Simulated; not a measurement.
From input file to script: Al₂FHZn, SMILES [F][Al]1[AlH][Zn]1.

```yaml
crystal:
  periodic: [false, false, false]
  atoms:
    - { symbol: F, position_ang: [-1.0802, -2.3433, 1.4355] }
    - { symbol: Al, position_ang: [-0.739, -0.8694, 0.4037] }
    - { symbol: Al, position_ang: [0.8557, 0.8635, -0.3616] }
    - { symbol: Zn, position_ang: [-1.3337, 0.769, -1.2209] }
    - { symbol: H, position_ang: [2.347, 1.5066, -0.298] }
basis:
  gaussian:
    orbitals: def2-SVP
hamiltonian:
  xc: pbe0
scf:
  lower_state_search: "off"
md:
  timestep: 0.25
  n_steps: 20
  ensemble: nve
  temperature: 500.0
  initial_velocities: maxwell_boltzmann
  seed: 35
```

The cells in order, each with its output:

```python
import dft as az
import numpy as np

geometry_ang = [
    ("F", [-1.0802, -2.3433, 1.4355]),
    ("Al", [-0.739, -0.8694, 0.4037]),
    ("Al", [0.8557, 0.8635, -0.3616]),
    ("Zn", [-1.3337, 0.769, -1.2209]),
    ("H", [2.347, 1.5066, -0.298]),
]
mol = az.Crystal.molecule()
for symbol, xyz in geometry_ang:
    mol = mol.atom(symbol, xyz)

calc = mol.calculation()
calc = calc.basis(gaussian="def2-SVP")
calc = calc.functional("PBE0")
calc = calc.scf(lower_state_search="off")
calc = calc.md("nve", timestep=0.25, steps=20, temperature=500, initial_velocities="maxwell_boltzmann", seed=35)
frames = []
calc.session().plan().execute(on_event=lambda e: frames.append(e["data"]) if e["event"] == "md_step" else None)
print("t (fs)   E_pot (eV)      E_kin (eV)   T (K)   d(0-1) (A)")
for f in frames[::1]:
    xyz = np.array(f["positions_ang"])
    print(f"{f['time_fs']:6.2f} {f['lagrangian_ev']:14.5f} {f['e_kin_ev']:10.5f} {f['temperature_k']:8.1f} {np.linalg.norm(xyz[0] - xyz[1]):9.4f}")
kept = np.array([f["conserved_ev"] for f in frames])
print(f"conserved energy moves by at most {1000 * np.ptp(kept):.3f} meV")
```

    t (fs)   E_pot (eV)      E_kin (eV)   T (K)   d(0-1) (A)
      0.00   -64317.31664    0.19389    500.0    1.8312
      0.25   -64317.32019    0.19743    509.1    1.8297
      0.50   -64317.32425    0.20150    519.6    1.8280
      0.75   -64317.32881    0.20605    531.3    1.8260
      1.00   -64317.33383    0.21107    544.3    1.8239
      1.25   -64317.33933    0.21657    558.5    1.8216
      1.50   -64317.34530    0.22254    573.9    1.8191
      1.75   -64317.35178    0.22902    590.6    1.8164
      2.00   -64317.35880    0.23605    608.7    1.8135
      2.25   -64317.36641    0.24365    628.3    1.8104
      2.50   -64317.37465    0.25191    649.6    1.8072
      2.75   -64317.38361    0.26087    672.7    1.8037
      3.00   -64317.39333    0.27059    697.8    1.8001
      3.25   -64317.40388    0.28114    725.0    1.7963
      3.50   -64317.41531    0.29257    754.5    1.7923
      3.75   -64317.42766    0.30492    786.3    1.7882
      4.00   -64317.44095    0.31822    820.6    1.7839
      4.25   -64317.45519    0.33246    857.3    1.7795
      4.50   -64317.47037    0.34763    896.5    1.7749
      4.75   -64317.48642    0.36368    937.9    1.7701
      5.00   -64317.50329    0.38055    981.3    1.7652
    conserved energy moves by at most 0.028 meV

Notes:
- The settings weren't tested for convergence.
- The trajectory is only some femtoseconds long, so its temperature is not equilibrated; where the script doesn't relax first, it starts from a rough generated geometry.
- The temperature counts the internal degrees of freedom alone.
- The whole script took 28 s on 1 thread of Intel(R) Xeon(R) 6975P-C (Granite Rapids) (shared host), peak memory 0.24 GiB.

(Lines on the test bed's own set-up are left out of the output.)
